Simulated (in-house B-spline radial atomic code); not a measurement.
# Lv⁵¹⁺: binding energies from hole states

How tightly is each shell of Lv⁵¹⁺ bound, and how much do the other electrons relax when one leaves?

Method: Dirac-Hartree-Fock, average of configuration, Fermi nucleus, basis-set limit. Code: in-house B-spline radial atomic code version 1.

## Step 1: Starting point

```
element       : livermorium (Z = 116)
charge        : +51
electrons     : 65
configuration : [Kr] 4d10 4f14 5s2 5p3
Hamiltonian   : Dirac-Coulomb
nucleus       : Fermi, rms radius 6.123 fm
```

Outer shells as boxes (Hund's rule):

[Kr] 4d10 4f14 5s2 5p3
```
[Kr] core
4d [↑↓][↑↓][↑↓][↑↓][↑↓]
4f [↑↓][↑↓][↑↓][↑↓][↑↓][↑↓][↑↓]
5s [↑↓]
5p [↑ ][↑ ][↑ ]
```

The boxes draw the filling by Hund's rule, which heavy ions in jj coupling don't follow; these runs average over all states of the configuration.

The configuration is taken from the isoelectronic series, and need not be the lowest at this charge.

Input settings:

```ini
Z = 116
electrons = 65.0
configuration = [Kr] 4d10 4f14 5s2 5p3
hamiltonian = dirac
method = hf
spin_polarised = False
nucleus = fermi
rms_radius = 6.122588435307758
mass_number = 293
atomic_mass = 293.204583
speed_of_light = 137.035999084
```

From the earlier run of the reference: total energy -50677.785549 hartree. Levels, eight at most:

| orbital | occupation | energy (eV) | <r> (bohr) |
| --- | --- | --- | --- |
| 4p3/2 | 4 | -4278.83 | 0.2499 |
| 4d3/2 | 4 | -3869.13 | 0.2399 |
| 4d5/2 | 6 | -3713.92 | 0.2507 |
| 4f5/2 | 6 | -3189.35 | 0.2280 |
| 4f7/2 | 8 | -3142.62 | 0.2330 |
| 5s1/2 | 2 | -2751.28 | 0.3960 |
| 5p1/2 | 1 | -2627.27 | 0.3967 |
| 5p3/2 | 2 | -2278.00 | 0.4573 |

## Step 2: The 1s hole

Changes to the settings of step 1:

```diff
@@ -1,4 +1,4 @@
 Z = 116
-electrons = 65.0
-configuration = [Kr] 4d10 4f14 5s2 5p3
+electrons = 64.0
+configuration = 1s1 2s2 2p6 3s2 3p6 3d10 4s2 4p6 4d10 4f14 5s2 5p3
 hamiltonian = dirac
```

From the run's result record (rounded, not every field):

```text
{
  "status": "converged",
  "scf [iteration, energy, orbital gradient]": [
    [1, -42493.1714239, 13.6],
    [2, -42782.9914447, 3.4],
    [3, -42805.3832599, 1.23],
    [4, -42808.4124802, 0.442],
    [5, -42808.8248248, 0.126],
    [6, -42808.8630656, 0.0027],
    [7, -42808.8630783, 5.88e-05],
    [8, -42808.8630783, 2.81e-06],
    [9, -42808.8630783, 4.12e-08]
  ],
  "energy [hartree]": {"total": -42808.8630783, "kinetic": 62343.3160395, "nuclear": -116205.570858, "coulomb": 11573.9042581, "exact_exchange": -520.512518099},
  "breit [hartree]": {"gaunt": 54.85287, "retardation": -6.943975, "frequency_dependence": -1.640741},
  "qed [hartree]": {"uehling": -26.32028, "wichmann_kroll": 1.687183},
  "recoil [hartree]": 0.0422858,
  "orbitals [hartree, bohr; first row names the columns]": [
    ["name", "occ", "eps", "<r>"],
    ["1s1/2", 1.0, -7973.1371, 0.0091385],
    ["2s1/2", 2.0, -1728.5582, 0.037146],
    ["2p1/2", 2.0, -1701.7983, 0.028266],
    ["2p3/2", 4.0, -1194.616, 0.042403],
    ["3s1/2", 2.0, -529.3675, 0.098865],
    ["3p1/2", 2.0, -512.51672, 0.090594],
    ["3p3/2", 4.0, -387.52411, 0.11548],
    ["3d3/2", 4.0, -357.10279, 0.098181],
    ["3d5/2", 6.0, -336.72616, 0.10484],
    ["4s1/2", 2.0, -208.45765, 0.21042],
    ["4p1/2", 2.0, -199.39989, 0.20487],
    ["4p3/2", 4.0, -161.98312, 0.24687],
    ["4d3/2", 4.0, -146.79164, 0.23671],
    ["4d5/2", 6.0, -140.82085, 0.24751],
    ["4f5/2", 6.0, -121.26526, 0.22488],
    ["4f7/2", 8.0, -119.46085, 0.22984],
    ["5s1/2", 2.0, -104.28931, 0.39102],
    ["5p1/2", 1.0, -99.914624, 0.39056],
    ["5p3/2", 2.0, -86.506681, 0.45096]
  ],
  "sum_r [bohr^k]": {"-1": 1002.616, "1": 11.6847, "2": 3.191719},
  "energy_minus_base [hartree]": 7868.92247
}
```

Wall time 0.89 s (1 thread, shared host).

energy_minus_base is the energy less that of the reference run.

Radial density 4πr²n(r) and radial functions P(r) = rR(r):

| r (bohr) | 4πr²n | 1s1/2 | 5p3/2 |
| --- | --- | --- | --- |
| 0.000989 | 59.97 | 5.1656 | 0.0097 |
| 0.00146 | 82.98 | 6.0755 | 0.0191 |
| 0.00215 | 108.0 | 6.9446 | 0.0370 |
| 0.00317 | 130.1 | 7.6378 | 0.0702 |
| 0.00467 | 141.5 | 7.9392 | 0.1291 |
| 0.00689 | 138.8 | 7.6006 | 0.2270 |
| 0.0102 | 134.8 | 6.4330 | 0.3727 |
| 0.0150 | 159.8 | 4.5778 | 0.5402 |
| 0.0221 | 215.6 | 2.5144 | 0.6401 |
| 0.0325 | 232.0 | 0.9559 | 0.4863 |
| 0.0480 | 197.1 | 0.2098 | -0.0804 |
| 0.0707 | 228.2 | 0.0200 | -0.7607 |
| 0.104 | 217.2 | -0.0026 | -0.6122 |
| 0.154 | 164.3 | -0.0005 | 0.6889 |
| 0.227 | 172.0 | 0.0012 | 1.0096 |
| 0.334 | 72.90 | 0.0000 | -0.9007 |
| 0.493 | 17.61 | -0.0005 | -1.8031 |
| 0.726 | 1.122 | -0.0001 | -0.6272 |
| 1.07 | 0.003861 | 0.0000 | -0.0414 |
| 1.58 | 1.521e-07 | 0.0000 | -0.0003 |

Clear maxima of the radial density (full grid of the record): 0.0057, 0.027, 0.086, 0.19 bohr.

## Step 3: The 2s hole

Changes to the settings of step 2:

```diff
@@ -2,3 +2,3 @@
 electrons = 64.0
-configuration = 1s1 2s2 2p6 3s2 3p6 3d10 4s2 4p6 4d10 4f14 5s2 5p3
+configuration = 1s2 2s1 2p6 3s2 3p6 3d10 4s2 4p6 4d10 4f14 5s2 5p3
 hamiltonian = dirac
```

Result record:

```text
{
  "status": "converged",
  "scf [iteration, energy, orbital gradient]": [
    [1, -48667.2382889, 13.6],
    [2, -48955.7208566, 3.38],
    [3, -48977.6147015, 1.23],
    [4, -48980.5809083, 0.441],
    [5, -48980.9858438, 0.125],
    [6, -48981.0232094, 0.00264],
    [7, -48981.0232214, 5.98e-05],
    [8, -48981.0232214, 3.01e-06],
    [9, -48981.0232214, 3.88e-08]
  ],
  "energy [hartree]": {"total": -48981.0232214, "kinetic": 72614.003429, "nuclear": -132820.476765, "coulomb": 11817.4999375, "exact_exchange": -592.049822885},
  "breit [hartree]": {"gaunt": 94.22814, "retardation": -9.260923, "frequency_dependence": -3.076022},
  "qed [hartree]": {"uehling": -37.80149, "wichmann_kroll": 2.444342},
  "recoil [hartree]": 0.04157408,
  "orbitals [hartree, bohr; first row names the columns]": [
    ["name", "occ", "eps", "<r>"],
    ["1s1/2", 2.0, -7902.6301, 0.0091512],
    ["2s1/2", 1.0, -1719.4422, 0.03744],
    ["2p1/2", 2.0, -1681.8158, 0.028562],
    ["2p3/2", 4.0, -1187.1106, 0.042618],
    ["3s1/2", 2.0, -526.79257, 0.099193],
    ["3p1/2", 2.0, -508.97167, 0.091141],
    ["3p3/2", 4.0, -386.2253, 0.11582],
    ["3d3/2", 4.0, -356.83901, 0.098334],
    ["3d5/2", 6.0, -336.62422, 0.10494],
    ["4s1/2", 2.0, -207.74651, 0.21104],
    ["4p1/2", 2.0, -198.42043, 0.20579],
    ["4p3/2", 4.0, -161.61458, 0.24741],
    ["4d3/2", 4.0, -146.70841, 0.23692],
    ["4d5/2", 6.0, -140.78843, 0.24763],
    ["4f5/2", 6.0, -121.35582, 0.22474],
    ["4f7/2", 8.0, -119.54766, 0.22971],
    ["5s1/2", 2.0, -104.03959, 0.39194],
    ["5p1/2", 1.0, -99.574424, 0.39191],
    ["5p3/2", 2.0, -86.369695, 0.45171]
  ],
  "sum_r [bohr^k]": {"-1": 1146.202, "1": 11.67236, "2": 3.198048},
  "energy_minus_base [hartree]": 1696.76233
}
```

Wall time 0.86 s (1 thread, shared host).

## Step 4: The 2p1/2 hole

In configurations, a minus sign after the shell means j = l − 1/2 and a plus sign j = l + 1/2; the count of electrons follows.

Changes to the settings of step 3:

```diff
@@ -2,3 +2,3 @@
 electrons = 64.0
-configuration = 1s2 2s1 2p6 3s2 3p6 3d10 4s2 4p6 4d10 4f14 5s2 5p3
+configuration = 1s2 2s2 2p-1 2p+4 3s2 3p6 3d10 4s2 4p6 4d10 4f14 5s2 5p3
 hamiltonian = dirac
```

Result record:

```text
{
  "status": "converged",
  "scf [iteration, energy, orbital gradient]": [
    [1, -48705.603741, 19.1],
    [2, -48993.4168326, 7.66],
    [3, -49016.204548, 2.01],
    [4, -49019.2064225, 0.578],
    [5, -49019.6128291, 0.302],
    [6, -49019.6503644, 0.0662],
    [7, -49019.6504546, 0.0152],
    [8, -49019.6504942, 0.00939],
    [9, -49019.6504945, 0.00237],
    [10, -49019.6504946, 0.000254],
    [11, -49019.6504946, 2.56e-05],
    [12, -49019.6504946, 2.31e-05],
    [13, -49019.6504946, 1.35e-06],
    [14, -49019.6504946, 2.43e-07]
  ],
  "energy [hartree]": {"total": -49019.6504946, "kinetic": 72572.4610236, "nuclear": -132767.820759, "coulomb": 11769.2627305, "exact_exchange": -593.553489492},
  "breit [hartree]": {"gaunt": 90.01743, "retardation": -9.134728, "frequency_dependence": -3.108207},
  "qed [hartree]": {"uehling": -39.83972, "wichmann_kroll": 2.543566},
  "recoil [hartree]": 0.04890594,
  "orbitals [hartree, bohr; first row names the columns]": [
    ["name", "occ", "eps", "<r>"],
    ["1s1/2", 2.0, -7913.985, 0.0091412],
    ["2s1/2", 2.0, -1720.083, 0.037311],
    ["2p1/2", 1.0, -1683.9728, 0.029454],
    ["2p3/2", 4.0, -1190.6123, 0.042539],
    ["3s1/2", 2.0, -527.75583, 0.099118],
    ["3p1/2", 2.0, -508.90857, 0.091048],
    ["3p3/2", 4.0, -386.72989, 0.1157],
    ["3d3/2", 4.0, -356.81, 0.098322],
    ["3d5/2", 6.0, -336.77986, 0.10487],
    ["4s1/2", 2.0, -207.9985, 0.21084],
    ["4p1/2", 2.0, -198.42119, 0.20584],
    ["4p3/2", 4.0, -161.75487, 0.24721],
    ["4d3/2", 4.0, -146.70185, 0.23691],
    ["4d5/2", 6.0, -140.83504, 0.24753],
    ["4f5/2", 6.0, -121.32987, 0.22478],
    ["4f7/2", 8.0, -119.52409, 0.22974],
    ["5s1/2", 2.0, -104.12616, 0.39163],
    ["5p1/2", 1.0, -104.27205, 0.39072],
    ["5p3/2", 2.0, -86.421356, 0.45143]
  ],
  "sum_r [bohr^k]": {"-1": 1145.83, "1": 11.67661, "2": 3.1963},
  "energy_minus_base [hartree]": 1658.13505
}
```

Run time: 1.2 s. Hardware: 1 thread, shared host.

## Step 5: The 2p3/2 hole

Changes to the settings of step 4:

```diff
@@ -2,3 +2,3 @@
 electrons = 64.0
-configuration = 1s2 2s2 2p-1 2p+4 3s2 3p6 3d10 4s2 4p6 4d10 4f14 5s2 5p3
+configuration = 1s2 2s2 2p-2 2p+3 3s2 3p6 3d10 4s2 4p6 4d10 4f14 5s2 5p3
 hamiltonian = dirac
```

Result record:

```text
{
  "status": "converged",
  "scf [iteration, energy, orbital gradient]": [
    [1, -49195.7794232, 13.6],
    [2, -49483.9022874, 3.37],
    [3, -49505.7124812, 1.23],
    [4, -49508.6683879, 0.441],
    [5, -49509.0720877, 0.124],
    [6, -49509.1093102, 0.0027],
    [7, -49509.1093228, 5.96e-05],
    [8, -49509.1093228, 2.88e-06],
    [9, -49509.1093228, 3.87e-08]
  ],
  "energy [hartree]": {"total": -49509.1093228, "kinetic": 74948.8883891, "nuclear": -135704.217063, "coulomb": 11850.2457448, "exact_exchange": -604.026394166},
  "breit [hartree]": {"gaunt": 95.26141, "retardation": -9.074974, "frequency_dependence": -2.311438},
  "qed [hartree]": {"uehling": -40.78458, "wichmann_kroll": 2.617162},
  "recoil [hartree]": 0.04477037,
  "orbitals [hartree, bohr; first row names the columns]": [
    ["name", "occ", "eps", "<r>"],
    ["1s1/2", 2.0, -7897.0025, 0.009149],
    ["2s1/2", 2.0, -1715.3763, 0.037375],
    ["2p1/2", 2.0, -1680.593, 0.028599],
    ["2p3/2", 3.0, -1187.5161, 0.042774],
    ["3s1/2", 2.0, -526.8932, 0.099256],
    ["3p1/2", 2.0, -508.57504, 0.091204],
    ["3p3/2", 4.0, -385.89518, 0.11579],
    ["3d3/2", 4.0, -356.77902, 0.098361],
    ["3d5/2", 6.0, -336.38832, 0.10503],
    ["4s1/2", 2.0, -207.76422, 0.21105],
    ["4p1/2", 2.0, -198.31468, 0.20589],
    ["4p3/2", 4.0, -161.52602, 0.24752],
    ["4d3/2", 4.0, -146.69566, 0.23695],
    ["4d5/2", 6.0, -140.73047, 0.24774],
    ["4f5/2", 6.0, -121.37118, 0.22473],
    ["4f7/2", 8.0, -119.56, 0.2297],
    ["5s1/2", 2.0, -104.04451, 0.39193],
    ["5p1/2", 1.0, -99.537411, 0.39206],
    ["5p3/2", 2.0, -86.337019, 0.45187]
  ],
  "sum_r [bohr^k]": {"-1": 1171.167, "1": 11.67004, "2": 3.198961},
  "energy_minus_base [hartree]": 1168.67623
}
```

Wall time 0.87 s (1 thread, shared host).

## Step 6: The 3s hole

Changes to the settings of step 5:

```diff
@@ -2,3 +2,3 @@
 electrons = 64.0
-configuration = 1s2 2s2 2p-2 2p+3 3s2 3p6 3d10 4s2 4p6 4d10 4f14 5s2 5p3
+configuration = 1s2 2s2 2p6 3s1 3p6 3d10 4s2 4p6 4d10 4f14 5s2 5p3
 hamiltonian = dirac
```

Result record:

```text
{
  "status": "converged",
  "scf [iteration, energy, orbital gradient]": [
    [1, -49852.9605165, 13.6],
    [2, -50136.6801024, 3.51],
    [3, -50157.5491625, 1.21],
    [4, -50160.3916655, 0.437],
    [5, -50160.7828708, 0.145],
    [6, -50160.8184192, 0.00278],
    [7, -50160.8184326, 5.77e-05],
    [8, -50160.8184326, 3.43e-06],
    [9, -50160.8184326, 4.2e-08]
  ],
  "energy [hartree]": {"total": -50160.8184326, "kinetic": 75147.2334678, "nuclear": -136681.954769, "coulomb": 11989.0759202, "exact_exchange": -615.173051397},
  "breit [hartree]": {"gaunt": 99.34455, "retardation": -9.781792, "frequency_dependence": -2.989602},
  "qed [hartree]": {"uehling": -40.00461, "wichmann_kroll": 2.57355},
  "recoil [hartree]": 0.04296657,
  "orbitals [hartree, bohr; first row names the columns]": [
    ["name", "occ", "eps", "<r>"],
    ["1s1/2", 2.0, -7884.447, 0.0091509],
    ["2s1/2", 2.0, -1707.6833, 0.037466],
    ["2p1/2", 2.0, -1670.3802, 0.028667],
    ["2p3/2", 4.0, -1179.5138, 0.042759],
    ["3s1/2", 1.0, -525.13417, 0.099787],
    ["3p1/2", 2.0, -505.29966, 0.091573],
    ["3p3/2", 4.0, -383.86907, 0.11636],
    ["3d3/2", 4.0, -354.53963, 0.098914],
    ["3d5/2", 6.0, -334.75797, 0.10548],
    ["4s1/2", 2.0, -207.13725, 0.21143],
    ["4p1/2", 2.0, -197.72459, 0.20646],
    ["4p3/2", 4.0, -161.12783, 0.24809],
    ["4d3/2", 4.0, -146.26049, 0.23769],
    ["4d5/2", 6.0, -140.42547, 0.24831],
    ["4f5/2", 6.0, -121.35968, 0.22499],
    ["4f7/2", 8.0, -119.56668, 0.2299],
    ["5s1/2", 2.0, -103.84022, 0.39263],
    ["5p1/2", 1.0, -99.339806, 0.39284],
    ["5p3/2", 2.0, -86.190784, 0.45263]
  ],
  "sum_r [bohr^k]": {"-1": 1179.567, "1": 11.63983, "2": 3.202613},
  "energy_minus_base [hartree]": 516.967116
}
```

Run time: 0.89 s. Hardware: 1 thread, shared host.

## Step 7: The 3p1/2 hole

Changes to the settings of step 6:

```diff
@@ -2,3 +2,3 @@
 electrons = 64.0
-configuration = 1s2 2s2 2p6 3s1 3p6 3d10 4s2 4p6 4d10 4f14 5s2 5p3
+configuration = 1s2 2s2 2p6 3s2 3p-1 3p+4 3d10 4s2 4p6 4d10 4f14 5s2 5p3
 hamiltonian = dirac
```

Result record:

```text
{
  "status": "converged",
  "scf [iteration, energy, orbital gradient]": [
    [1, -49871.4142719, 14.5],
    [2, -50155.3557897, 6.45],
    [3, -50176.8475035, 2.07],
    [4, -50179.7150892, 0.8],
    [5, -50180.1201791, 0.303],
    [6, -50180.1544834, 0.0921],
    [7, -50180.1544995, 0.0133],
    [8, -50180.154535, 0.00969],
    [9, -50180.1545353, 0.00213],
    [10, -50180.1545354, 6.06e-05],
    [11, -50180.1545354, 3.26e-05],
    [12, -50180.1545354, 5.58e-06],
    [13, -50180.1545354, 4.71e-07]
  ],
  "energy [hartree]": {"total": -50180.1545354, "kinetic": 75154.321881, "nuclear": -136690.637328, "coulomb": 11972.0023991, "exact_exchange": -615.841487146},
  "breit [hartree]": {"gaunt": 98.49763, "retardation": -9.762921, "frequency_dependence": -3.046428},
  "qed [hartree]": {"uehling": -40.47545, "wichmann_kroll": 2.595337},
  "recoil [hartree]": 0.04487711,
  "orbitals [hartree, bohr; first row names the columns]": [
    ["name", "occ", "eps", "<r>"],
    ["1s1/2", 2.0, -7886.7674, 0.0091494],
    ["2s1/2", 2.0, -1709.068, 0.037431],
    ["2p1/2", 2.0, -1670.7244, 0.028691],
    ["2p3/2", 4.0, -1180.3989, 0.042749],
    ["3s1/2", 2.0, -524.51026, 0.099542],
    ["3p1/2", 1.0, -501.69133, 0.092943],
    ["3p3/2", 4.0, -384.57078, 0.11625],
    ["3d3/2", 4.0, -354.31367, 0.098885],
    ["3d5/2", 6.0, -335.16749, 0.10541],
    ["4s1/2", 2.0, -207.33685, 0.21144],
    ["4p1/2", 2.0, -197.60416, 0.20642],
    ["4p3/2", 4.0, -161.2203, 0.24799],
    ["4d3/2", 4.0, -146.2793, 0.23762],
    ["4d5/2", 6.0, -140.47945, 0.24822],
    ["4f5/2", 6.0, -121.32878, 0.22504],
    ["4f7/2", 8.0, -119.59413, 0.2298],
    ["5s1/2", 2.0, -103.89892, 0.39246],
    ["5p1/2", 1.0, -104.29995, 0.39144],
    ["5p3/2", 2.0, -86.221432, 0.45249]
  ],
  "sum_r [bohr^k]": {"-1": 1179.662, "1": 11.64394, "2": 3.202117},
  "energy_minus_base [hartree]": 497.631013
}
```

Wall time 1.1 s (1 thread, shared host).

## Step 8: Binding energies

| hole | ΔSCF (eV) | −ε of the parent (eV) | −ε less ΔSCF (eV) |
| --- | --- | --- | --- |
| 1s | 214124.3 | 214235.2 | 110.95 |
| 2s | 46171.3 | 46225.9 | 54.67 |
| 2p1/2 | 45120.2 | 45184.7 | 64.59 |
| 2p3/2 | 31801.3 | 31850.7 | 49.42 |
| 3s | 14067.4 | 14091.4 | 23.97 |
| 3p1/2 | 13541.2 | 13568.6 | 27.34 |

What this shows: Every ΔSCF value lies below −ε, since the other electrons relax into the hole: by 110.9 eV for 1s and 27.34 eV for 3p1/2. The spin-orbit splitting of the 2p hole is 13318.85 eV. Two partly filled shells share a symmetry and can mix in the average, which may lower the energy, in these hole states: 2p1/2; 2p3/2; 3p1/2. Values are for the free ion, measured from the vacuum level.
